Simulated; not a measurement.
# TaV2: the cost of one run

Computed with an electronic-structure code (reference: DFT r2SCAN, plane waves, PAW, scalar-relativistic, no spin polarisation, unless a step's input says otherwise).

## Step 1: Starting point

Symmetry: Fd-3m, No. 227, cubic system. The conventional cell has a = 7.512 Å, b = 7.512 Å, c = 7.512 Å, α = 90.00°, β = 90.00°, γ = 90.00°. V (site symmetry -3m) has 6 V at 2.66 Å as nearest neighbours. Around Ta (site symmetry -43m) lie 12 V at 3.11 Å and 4 Ta at 3.25 Å.

Coordinates:

```cif
data_structure
_symmetry_space_group_name_H-M 'Fd-3m:1'
_symmetry_Int_Tables_number 227
_cell_length_a 7.5118
_cell_length_b 7.5118
_cell_length_c 7.5118
_cell_angle_alpha 90.000
_cell_angle_beta 90.000
_cell_angle_gamma 90.000
_cell_volume 423.87
loop_
_atom_site_label
_atom_site_type_symbol
_atom_site_symmetry_multiplicity
_atom_site_Wyckoff_symbol
_atom_site_fract_x
_atom_site_fract_y
_atom_site_fract_z
_atom_site_occupancy
V1 V 16 c 0.12500 0.12500 0.12500 1
Ta1 Ta 8 b 0.00000 0.00000 0.50000 1
```

## Step 2: Baseline

input.yaml

```yaml
crystal:
  lattice:
    - [0.0, 3.755895, 3.755895]
    - [3.755895, 0.0, 3.755895]
    - [3.755895, 3.755895, 0.0]
  atoms:
    - { symbol: V, position: [0.625, 0.625, 0.625] }
    - { symbol: V, position: [0.125, 0.625, 0.625] }
    - { symbol: V, position: [0.625, 0.625, 0.125] }
    - { symbol: V, position: [0.625, 0.125, 0.625] }
    - { symbol: Ta, position: [0.0, 0.0, 0.0] }
    - { symbol: Ta, position: [0.25, 0.25, 0.25] }
  symmetry: { tolerance: 0.0003 }
kpoints:
  mp_grid: { grid: [4, 4, 4], shift: [0, 0, 0] }
magnetization:
  spin_polarized: false
scf:
  occupations: { method: fermi_dirac }
hamiltonian:
  pseudopotentials: { kind: paw }
  xc: r2scan
basis:
  ecutwfc: 500
output:
  forces: true
  stress: true
  eigenvalues: true
  write_density: true
  write_potential: true
  elf: true
  volumetric_format: npy
relax:
  max_steps: 40
  cell: {}
```

Run with:

```sh
dft run input.yaml --threads 1 --pin off --max-ram 2560MiB --backend cpu --events-out ev --progress --plain --runs-dir out
```

**Question.** How long does this run take on 1 thread of Intel Xeon Platinum 8488C (Sapphire Rapids), shared host, and how much memory does it need?

About 29 s, with a peak of 0.72 GiB.
